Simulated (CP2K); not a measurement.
# A workflow on BSiH4OF (SMILES OB(F)[SiH3])

We compute a geometry optimisation (PM3), then vibrational wavenumbers of BSiH4OF. 

Program for the calculation: CP2K 2026.2.

1 further run of the same task is left out (it didn't finish).

**1. Starting point**

BSiH4OF: 8 atoms, total charge 0, spin state singlet. SMILES: `OB(F)[SiH3]`. The coordinates come from a GFN2-xTB relaxation. This is one conformer, not always the lowest. The run starts from this shape.

Bond lengths: O1–B2 1.339 Å, B2–F3 1.339 Å, B2–Si4 1.985 Å, O1–H5 0.955 Å, Si4–H6 1.469 Å, Si4–H7 1.474 Å, Si4–H8 1.464 Å. Angles: O1–B2–F3 112.4°, O1–B2–Si4 127.6°, F3–B2–Si4 119.9°, B2–O1–H5 119.2°, B2–Si4–H6 112.7°, B2–Si4–H7 111.0°, B2–Si4–H8 114.3°, H6–Si4–H7 105.1°, H6–Si4–H8 106.6°, H7–Si4–H8 106.5°.

**2. A geometry optimisation at PM3 (run 1)**

Contents of gas.inp:

```
&GLOBAL
  PROJECT_NAME gas
  RUN_TYPE GEO_OPT
  PRINT_LEVEL LOW
&END

&FORCE_EVAL
  METHOD QS
  &DFT
    # Quickstep
    &QS
      METHOD PM3
      EPS_DEFAULT 1.0E-10
      &SE
        &COULOMB
          CUTOFF [angstrom] 50
          RC_RANGE [angstrom] 0
        &END
        &EXCHANGE
          CUTOFF [angstrom] 50
          RC_RANGE [angstrom] 0
        &END
      &END
    &END
    &POISSON
      PERIODIC NONE
      POISSON_SOLVER ANALYTIC
    &END
    # self-consistent field
    &SCF
      SCF_GUESS ATOMIC
      EPS_SCF 1.0E-07
      MAX_SCF 150
      ADDED_MOS 4
      &DIAGONALIZATION
        ALGORITHM STANDARD
      &END
      &MIXING
        METHOD DIRECT_P_MIXING
        ALPHA 0.4
      &END
    &END
    &PRINT
      &MOMENTS
        PERIODIC F
        REFERENCE COM
        MAX_MOMENT 1
      &END
      &MULLIKEN OFF
      &END
      &HIRSHFELD OFF
      &END
    &END
  &END
  # atoms, cell and kinds
  &SUBSYS
    # vacuum box
    &CELL
      ABC 13.4 12.7 12.8
      PERIODIC NONE
    &END
    &COORD
      O      8.389865     6.977885     5.441640
      B      7.643465     6.157865     6.192630
      F      8.361885     5.168425     6.737330
      Si     5.694335     6.277265     6.547540
      H      7.973455     7.717965     5.004600
      H      5.387755     6.989275     7.795400
      H      5.010135     7.044195     5.490950
      H      5.016345     4.982035     6.627110
    &END
  &END
&END

&MOTION
  &GEO_OPT
    OPTIMIZER BFGS
    MAX_ITER 100
    MAX_FORCE 1.0E-04
    RMS_FORCE 6.7E-05
  &END
  # extra output
  &PRINT
    &TRAJECTORY
      &EACH
        GEO_OPT 1
      &END
    &END
    &FORCES ON
      &EACH
        GEO_OPT 1
      &END
    &END
    &RESTART OFF
    &END
    &RESTART_HISTORY OFF
    &END
  &END
&END
```

On the command line:

```
$ OMP_NUM_THREADS=1 cp2k.psmp gas.inp > gas.out
```

What it wrote:

```text
CP2K| version string:                                       CP2K version 2026.2
[...]
 GLOBAL| Method name                                                        CP2K
[...]
 GLOBAL| Run type                                                        GEO_OPT
[...]
                             - Atoms:                                          8
[...]
                             - Spherical basis functions:                     20
[...]
 Number of electrons:                                                         24
[...]
     1 P_Mix/Diag. 0.40E+00    0.0     0.75780902       -29.8090334248 -2.98E+01
[...]
  *** SCF run converged in    20 steps ***
[...]
 ENERGY| Total FORCE_EVAL ( QS ) energy [hartree]            -34.122644344159625
[...]
 OPT| Step number                                                              0
[...]
 OPT| Total energy [hartree]                                      -34.1226443442
[...]
 OPT| Step number                                                             34
[...]
 OPT| Total energy [hartree]                                      -34.1282315129
[...]
 OPT| Step number                                                             35
[...]
 OPT| Total energy [hartree]                                      -34.1282315248
[...]
 ***                    GEOMETRY OPTIMIZATION COMPLETED                      ***
[...]
    11 DIIS/Diag.  0.67E-07    0.0     0.00000004       -34.1282315248 -1.56E-13
  *** SCF run converged in    11 steps ***
  Core-core repulsion energy [eV]:                           1260.25320893274966
  Core Hamiltonian energy [eV]:                             -1534.03443043647280
  Two-electron integral energy [eV]:                        -1309.79037372823586
  Electronic energy [eV]:                                   -2188.92961730059051
  Total energy [eV]:                                         -928.67640836784119
  Atomic reference energy [eV]:                               922.07474572940293
  Heat of formation [kcal/mol]:                              -152.23796910555049
[...]
 SE_DIPOLE| Moment [Debye]          1.51697915      -1.14355750       0.93691520
 SE_DIPOLE| Derivative [a.u.]       0.00000000       0.00000000       0.00000000
 ENERGY| Total FORCE_EVAL ( QS ) energy [hartree]            -34.128231524839791
[...]
```

It took 2 s on 1 thread of AMD EPYC 7R43 (Zen 3), shared host; peak memory 0.18 GiB.

Steps, from the record of the run:

```tsv
step	energy from the first frame kept (eV)	largest force (eV/Å)
1	0.0000	0.5211
3	-0.0273	0.1615
5	-0.0335	0.1061
7	-0.0348	0.0636
9	-0.0357	0.0681
11	-0.0361	0.0177
13	-0.0362	0.0092
15	-0.0363	0.0305
17	-0.0366	0.0501
19	-0.0372	0.0366
21	-0.0382	0.0556
23	-0.0379	0.2097
25	-0.0390	0.0125
27	-0.0392	0.0170
29	-0.0392	0.0030
31	-0.0392	0.0050
33	-0.0392	0.0033
35	-0.0392	0.0008
36	-0.0392	0.0008
```

After the run. Bond lengths: O1–B2 1.341 Å, B2–F3 1.332 Å, B2–Si4 1.916 Å, O1–H5 0.946 Å, Si4–H6 1.484 Å, Si4–H7 1.485 Å, Si4–H8 1.484 Å. Angles: O1–B2–F3 105.9°, O1–B2–Si4 127.3°, F3–B2–Si4 126.8°, B2–O1–H5 109.6°, B2–Si4–H6 110.4°, B2–Si4–H7 109.7°, B2–Si4–H8 110.4°, H6–Si4–H7 108.8°, H6–Si4–H8 108.8°, H7–Si4–H8 108.8°.

**3. The harmonic vibrations at PM3 (run 2)**

Contents of qs.inp:

```
&GLOBAL
  PROJECT qs
  RUN_TYPE VIBRATIONAL_ANALYSIS
  PRINT_LEVEL LOW
&END

&FORCE_EVAL
  METHOD QS
  &DFT
    # Quickstep
    &QS
      METHOD PM3
      EPS_DEFAULT 1.0E-10
      &SE
        &COULOMB
          CUTOFF [angstrom] 50
          RC_RANGE [angstrom] 0
        &END
        &EXCHANGE
          CUTOFF [angstrom] 50
          RC_RANGE [angstrom] 0
        &END
      &END
    &END
    # cluster boundary conditions
    &POISSON
      PERIODIC NONE
      POISSON_SOLVER ANALYTIC
    &END
    &SCF
      SCF_GUESS ATOMIC
      EPS_SCF 1.0E-08
      MAX_SCF 150
      ADDED_MOS 4
      &DIAGONALIZATION
        ALGORITHM STANDARD
      &END
      &MIXING
        METHOD DIRECT_P_MIXING
        ALPHA 0.4
      &END
    &END
    &PRINT
      &MOMENTS
        PERIODIC F
        REFERENCE COM
        MAX_MOMENT 1
      &END
      &MULLIKEN OFF
      &END
      &HIRSHFELD OFF
      &END
    &END
  &END
  &SUBSYS
    # vacuum box
    &CELL
      ABC 13.4 12.4 13.1
      PERIODIC NONE
    &END
    &COORD
      O      8.283690     6.835817     5.525023
      B      7.544639     6.177568     6.429524
      F      8.395405     5.404798     7.102035
      Si     5.653377     6.313364     6.705775
      H      7.726534     7.404746     5.014015
      H      5.364440     6.775385     8.085985
      H      5.076909     7.287756     5.745017
      H      5.004596     4.995254     6.496792
    &END
  &END
&END

# normal modes by finite differences
&VIBRATIONAL_ANALYSIS
  DX 0.02
  INTENSITIES T
  NPROC_REP 1
  &PRINT
    &PROGRAM_RUN_INFO ON
    &END
  &END
&END
```

On the command line:

```
$ OMP_NUM_THREADS=1 cp2k.psmp -i qs.inp -o qs.out
```

What it wrote:

```text
CP2K| version string:                                       CP2K version 2026.2
[...]
 GLOBAL| Method name                                                        CP2K
[...]
 GLOBAL| Run type                                           VIBRATIONAL_ANALYSIS
[...]
                             - Atoms:                                          8
[...]
                             - Spherical basis functions:                     20
[...]
  Dipole moment [Debye]
    X=   -0.00034612 Y=   -0.00110682 Z=    0.00473146     Total=     0.00487150
 VIB|
[...]
 VIB|Frequency (cm^-1)  4.8378374480E+01    2.0567380130E+02    3.2316310126E+02
 VIB|IR int (KM/Mole)   4.8528542400E-01    5.8718791145E+00    1.9981239660E-01
[...]
 VIB|Frequency (cm^-1)  1.3382549916E+03    1.5055663770E+03    1.8822993115E+03
 VIB|IR int (KM/Mole)   2.6750155342E+02    1.5389615661E+02    4.0034061023E-01
[...]
 VIB|Frequency (cm^-1)  1.8824156895E+03    1.9095475409E+03    3.9309551228E+03
 VIB|IR int (KM/Mole)   2.8612570766E-01    2.5617904682E-01    2.0864669890E+01
[...]
```

Run time: 3.3 s. Hardware: 1 thread of AMD EPYC 7R43 (Zen 3), shared host; peak memory 0.18 GiB.

**4. Results**

```
                               quantity            value
    run 1, PM3: total energy at the end     -34.12823 Eh
              run 1, PM3: dipole moment           2.12 D
          run 1, PM3: heat of formation  -152.2 kcal/mol
 run 2, PM3: lowest harmonic wavenumber          48 cm⁻¹
run 2, PM3: highest harmonic wavenumber        3931 cm⁻¹
          run 2, PM3: zero-point energy     114.3 kJ/mol
```

What this shows: The optimisation (run 1, PM3) took 35 steps. All 18 modes (run 2, PM3) are real, so the shape is a minimum at this level.
